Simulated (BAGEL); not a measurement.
**B3LYP/cc-pVDZ (density fitting with qzvpp-jkfit) run of BSiH2F3 (SMILES B[Si](F)(F)F)**

What is the energy change on altering one bond length of BSiH2F3 at B3LYP/cc-pVDZ (density fitting with qzvpp-jkfit)? 

The calculation is run with BAGEL 1.2.2.

### 1 The system as given

BSiH2F3: 7 atoms, total charge 0, spin state singlet. SMILES: `B[Si](F)(F)F`. The shape is that of a PBE0-D4/def2-TZVP optimisation.

Bond lengths: B1–Si2 2.004 Å, Si2–F3 1.583 Å, Si2–F4 1.581 Å, Si2–F5 1.582 Å, B1–H6 1.193 Å, B1–H7 1.192 Å. Angles: B1–Si2–F3 109.8°, B1–Si2–F4 114.3°, B1–Si2–F5 111.6°, F3–Si2–F4 106.8°, F3–Si2–F5 107.7°, F4–Si2–F5 106.3°, Si2–B1–H6 119.2°, Si2–B1–H7 122.0°, H6–B1–H7 118.8°.

### 2 A single-point energy at B3LYP/cc-pVDZ (density fitting with qzvpp-jkfit)

Contents of input.json:

```json
{ "bagel" : [

{
  "title" : "molecule",
  "basis" : "cc-pvdz.json",
  "df_basis" : "qzvpp-jkfit",
  "angstrom" : "true",
  "geometry" : [
    { "atom" : "B", "xyz" : [       0.237400,      -1.164700,       0.329000 ] },
    { "atom" : "Si", "xyz" : [      -0.156000,       0.719000,      -0.229000 ] },
    { "atom" : "F", "xyz" : [       1.181800,       1.433300,      -0.682800 ] },
    { "atom" : "F", "xyz" : [      -1.171200,       0.842800,      -1.434800 ] },
    { "atom" : "F", "xyz" : [      -0.772300,       1.561500,       0.959800 ] },
    { "atom" : "H", "xyz" : [       0.858700,      -1.358200,       1.328400 ] },
    { "atom" : "H", "xyz" : [      -0.117200,      -2.101700,      -0.316200 ] }
  ]
},

{ "title" : "ks", "xc_func" : "b3lyp" },

{ "title" : "print", "file" : "orbitals.molden", "orbitals" : "true" }

]}
```

The basis set cc-pVDZ is read from a file made from the Basis Set Exchange's data (not shown).

Command:

```
$ BAGEL_NUM_THREADS=1 BAGEL input.json > input.out
```

The program printed:

```text
* using 1 threads per process

  ===============================================================
  ===============================================================

  *** Geometry ***

  { "atom" : "B", "xyz" : [      0.448621,     -2.200964,      0.621720 ] },
  { "atom" : "Si", "xyz" : [     -0.294797,      1.358713,     -0.432747 ] },
  { "atom" : "F", "xyz" : [      2.233278,      2.708544,     -1.290305 ] },
  { "atom" : "F", "xyz" : [     -2.213247,      1.592661,     -2.711379 ] },
  { "atom" : "F", "xyz" : [     -1.459435,      2.950807,      1.813759 ] },
  { "atom" : "H", "xyz" : [      1.622708,     -2.566626,      2.510312 ] },
  { "atom" : "H", "xyz" : [     -0.221476,     -3.971637,     -0.597531 ] },

  Number of auxiliary basis functions:      470

  Since a DF basis is specified, we compute 2- and 3-index integrals:
    o Being stored without compression. Storage requirement is 0.027 GB

  Number of basis functions:       84
  Number of electrons      :       48

    * METHOD: MOLECULE                             0.36

  *** Kohn-Sham DFT ***

    * Removing 12268 points whose weight is below 1.00e-10
    * Grid points: 92074

  === Nuclear Repulsion ===
   237.3236627750

       - DIIS with orbital gradients will be used.

  === KS iteration (b3lyp / cc-pvdz.json) ===
      0       -583.16722319          0.10823492           0.49
      1       -472.01003819          0.17303332           0.47
      2       -559.02982999          0.12165471           0.48
      3       -610.93124515          0.05196459           0.48
      4       -593.59849440          0.13527928           0.48
      5       -611.24191940          0.05762962           0.48
      6       -614.89320938          0.02070377           0.48
      7       -615.07583387          0.01421261           0.49
      8       -615.20702017          0.00546383           0.49
      9       -615.22155696          0.00370017           0.48
     10       -615.23156350          0.00051981           0.48
     11       -615.23174485          0.00011134           0.48
     12       -615.23174722          0.00009602           0.47
     13       -615.23175459          0.00001370           0.47
     14       -615.23175473          0.00000269           0.48
     15       -615.23175474          0.00000057           0.48
     16       -615.23175474          0.00000034           0.48
     17       -615.23175474          0.00000008           0.47
     18       -615.23175474          0.00000003           0.48
     19       -615.23175474          0.00000001           0.47
    * SCF iteration converged.

    * Permanent dipole moment:
           (   -0.136745,     0.785603,    -0.223593) a.u.

    * METHOD: KS                                  10.31

    * METHOD: PRINT                                0.03

  ===============================================================
```

It took 11 s on 1 thread of Arm Neoverse N1, shared host; peak memory 0.39 GiB.

### 3 The distorted shape at the same level

Contents of input.json:

```json
{ "bagel": [

{
  "title": "molecule",
  "basis": "cc-pvdz.json",
  "df_basis": "qzvpp-jkfit",
  "angstrom": "true",
  "geometry": [
    { "atom": "B", "xyz": [       0.730445,      -1.838707,      -0.622050 ] },
    { "atom": "Si", "xyz": [       0.337045,       0.044993,      -1.180050 ] },
    { "atom": "F", "xyz": [       1.674845,       0.759293,      -1.633850 ] },
    { "atom": "F", "xyz": [      -0.678155,       0.168793,      -2.385850 ] },
    { "atom": "F", "xyz": [      -0.772300,       1.561500,       0.959800 ] },
    { "atom": "H", "xyz": [       1.351745,      -2.032207,       0.377350 ] },
    { "atom": "H", "xyz": [       0.375845,      -2.775707,      -1.267250 ] }
  ]
},

{
  "title": "ks",
  "xc_func": "b3lyp"
},

{
  "title": "print",
  "file": "orbitals.molden",
  "orbitals": "true"
}

]}
```

The basis set cc-pVDZ is read from a file made from the Basis Set Exchange's data (not shown).

Command:

```
$ BAGEL_NUM_THREADS=1 BAGEL input.json > input.out
```

The program printed:

```text
* using 1 threads per process

  ===============================================================
  ===============================================================

  *** Geometry ***

  { "atom" : "B", "xyz" : [      1.380341,     -3.474653,     -1.175504 ] },
  { "atom" : "Si", "xyz" : [      0.636923,      0.085024,     -2.229971 ] },
  { "atom" : "F", "xyz" : [      3.164998,      1.434856,     -3.087529 ] },
  { "atom" : "F", "xyz" : [     -1.281527,      0.318973,     -4.508603 ] },
  { "atom" : "F", "xyz" : [     -1.459435,      2.950807,      1.813759 ] },
  { "atom" : "H", "xyz" : [      2.554428,     -3.840315,      0.713088 ] },
  { "atom" : "H", "xyz" : [      0.710244,     -5.245326,     -2.394755 ] },

  Number of auxiliary basis functions:      470

  Since a DF basis is specified, we compute 2- and 3-index integrals:
    o Being stored without compression. Storage requirement is 0.027 GB

  Number of basis functions:       84
  Number of electrons      :       48

    * METHOD: MOLECULE                             0.36

  *** Kohn-Sham DFT ***

    * Removing 11088 points whose weight is below 1.00e-10
    * Grid points: 93254

  === Nuclear Repulsion ===
   205.7872535440

       - DIIS with orbital gradients will be used.

  === KS iteration (b3lyp / cc-pvdz.json) ===
      0       -585.25672159          0.09983112           0.49
      1       -518.83411676          0.14611354           0.48
      2       -532.21736319          0.19495851           0.48
      3       -597.89116207          0.07906237           0.48
      4       -601.58295855          0.05953612           0.48
      5       -606.18220619          0.06141857           0.48
      6       -614.14595551          0.02634163           0.48
      7       -614.59367207          0.02232057           0.48
      8       -614.93839289          0.00921116           0.48
      9       -615.02593099          0.00540833           0.48
     10       -614.79925596          0.02069571           0.48
     11       -615.04798216          0.00297101           0.48
     12       -615.05438972          0.00103107           0.48
     13       -615.05512820          0.00048783           0.48
     14       -615.05532852          0.00005866           0.48
     15       -615.05532947          0.00004699           0.48
     16       -615.05533118          0.00000715           0.48
     17       -615.05533119          0.00000534           0.48
     18       -615.05533120          0.00000472           0.48
     19       -615.05533122          0.00000140           0.48
     20       -615.05533122          0.00000057           0.48
     21       -615.05533122          0.00000014           0.48
     22       -615.05533122          0.00000010           0.48
     23       -615.05533122          0.00000003           0.48
     24       -615.05533122          0.00000002           0.48
     25       -615.05533122          0.00000001           0.48
    * SCF iteration converged.

    * Permanent dipole moment:
           (   -0.860393,     1.906863,     1.030563) a.u.

    * METHOD: KS                                  13.28

    * METHOD: PRINT                                0.03

  ===============================================================
```

It took 14 s on 1 thread of Arm Neoverse N1, shared host; peak memory 0.39 GiB.

### 4 Summary of results

Level: B3LYP/cc-pVDZ (density fitting with qzvpp-jkfit).

```
                                                          quantity          value
                                         first shape: total energy  -615.23175 Eh
                                        first shape: dipole moment         2.10 D
                                          first shape: HOMO energy       -9.25 eV
                                          first shape: LUMO energy       -3.38 eV
                                        first shape: HOMO–LUMO gap        5.87 eV
                                     distorted shape: total energy  -615.05533 Eh
                                    distorted shape: dipole moment         5.93 D
                                      distorted shape: HOMO energy       -7.29 eV
                                      distorted shape: LUMO energy       -4.69 eV
                                    distorted shape: HOMO–LUMO gap        2.60 eV
energy change with the Si2–F5 bond stretched from 1.582 to 2.848 Å       4.801 eV
```

In words: With the Si2–F5 bond stretched from 1.582 to 2.848 Å the energy rises by 4.80 eV (111 kcal/mol). The first shape isn't relaxed at this level, so the change isn't measured from a minimum.
